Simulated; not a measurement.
**PbZrO3: the band gap up the ladder of functionals**

The task here is to estimate one member of a computed series from the others.

Program: an electronic-structure code. PAW datasets, plane waves. No spin polarisation and no zero-point or thermal motion.

### The cell

The cell was relaxed beforehand with r2SCAN.

The symmetry is Pm-3m (No. 221, cubic); a = 4.160 Å in the conventional setting, 14.39 Å³ an atom. Around Pb lie 12 O at 2.94 Å; around Zr lie 6 O at 2.08 Å; around O lie 2 Zr at 2.08 Å and 4 Pb at 2.94 Å.

Structure file:

```cif
data_structure
_symmetry_space_group_name_H-M 'Pm-3m'
_symmetry_Int_Tables_number 221
_cell_length_a 4.1595
_cell_length_b 4.1595
_cell_length_c 4.1595
_cell_angle_alpha 90.000
_cell_angle_beta 90.000
_cell_angle_gamma 90.000
_cell_volume 71.97
loop_
_atom_site_label
_atom_site_type_symbol
_atom_site_symmetry_multiplicity
_atom_site_Wyckoff_symbol
_atom_site_fract_x
_atom_site_fract_y
_atom_site_fract_z
_atom_site_occupancy
Pb1 Pb 1 a 0.00000 0.00000 0.00000 1
Zr1 Zr 1 b 0.50000 0.50000 0.50000 1
O1 O 3 c 0.50000 0.50000 0.00000 1
```

Set-up of the first run:

Contents of input.yaml:

```yaml
crystal:
  lattice:
    - [4.1595312849, 0.0, 0.0]
    - [0.0, 4.1595312849, 0.0]
    - [0.0, 0.0, 4.1595312849]
  atoms:
    - { symbol: Pb, position: [0.0, 0.0, 0.0] }
    - { symbol: Zr, position: [0.5, 0.5, 0.5] }
    - { symbol: O, position: [0.5, 0.5, 0.0] }
    - { symbol: O, position: [0.5, 0.0, 0.5] }
    - { symbol: O, position: [0.0, 0.5, 0.5] }
kpoints:
  mp_grid: { grid: [6, 6, 6] }
  band_path:
    path:
      - [[0.0, 0.0, 0.0], [9.903395485212e-51, 0.5, 1.494732239518e-68], [0.5, 0.5, -8.488628460483e-35], [0.0, 0.0, 0.0], [0.5, 0.5, 0.5], [9.903395485212e-51, 0.5, 1.494732239518e-68]]
      - [[0.5, 0.5, 0.5], [0.5, 0.5, -8.488628460483e-35]]
    npoints: 10
hamiltonian:
  xc: pbe
scf:
  occupations: { method: fermi_dirac, width: 0.02 }
  n_extra_bands: 5
output:
  forces: true
  stress: true
  eigenvalues: true
```

Launch:

```
$ dft run input.yaml --threads 2 --pin off --max-ram 20275MiB --backend cpu --events-out ev --progress --plain --runs-dir out
```

Steps of the session up to this table: Band structure with PBE; Single point with r2SCAN; HSE06 at the same geometry; Single point with PBE+SOC; PBE0; LDA; DDH-PBE0 at the same geometry; r2SCANh at the same geometry.

One table of the session follows, with a row left open; its other results are not shown here.

| level | gap (eV) |
| --- | --- |
| PBE | ? |
| r2SCAN | 2.85 |
| HSE06 | 3.48 |
| PBE+SOC | 2.06 |
| PBE0 | 4.15 |
| LDA | 2.27 |
| DDH-PBE0 | 3.43 |
| r2SCANh | 3.51 |

Q: Estimate the row for PBE from the others.

The run gave: gap (eV): 2.39. In the column «gap (eV)» it lies between LDA (2.27) and r2SCAN (2.85).

Meshes: PBE 6×6×6, r2SCAN 6×6×6, HSE06 4×4×4, PBE+SOC 6×6×6, PBE0 4×4×4, LDA 6×6×6, DDH-PBE0 4×4×4, r2SCANh 4×4×4

The gap runs from 2.06 eV (PBE+SOC) to 4.15 eV (PBE0). PBE reaches 69 % of the HSE06 value, and r2SCAN 82 %. PBE0 lies 0.67 eV above HSE06, which differs from it by screening the long-range exchange. The levels disagree on whether the gap is direct.

Limits of these values: Warnings in the runs' records: stress exchange threshold loose, stress scf threshold loose.

Timing: 8 timed runs behind this (inputs of 5 atoms) took 1.2 to 24 s of wall time each (median 10 s), on 2 threads of AMD EPYC 7R13 (Zen 3), plus one NVIDIA H100 GPU for 5 of the runs. Of these: LDA single point, 1.2 s on 2 threads; PBE band structure, 1.8 s on 2 threads; r2SCAN single point, 2.6 s on 2 threads; PBE0 single point, 16 s on one NVIDIA H100 GPU, with 2 threads; HSE06 single point, 18 s on one NVIDIA H100 GPU, with 2 threads; r2SCANh single point, 21 s on one NVIDIA H100 GPU, with 2 threads. This isn't a like-for-like benchmark. The hosts were shared, so the times are rough. The program was a development build.
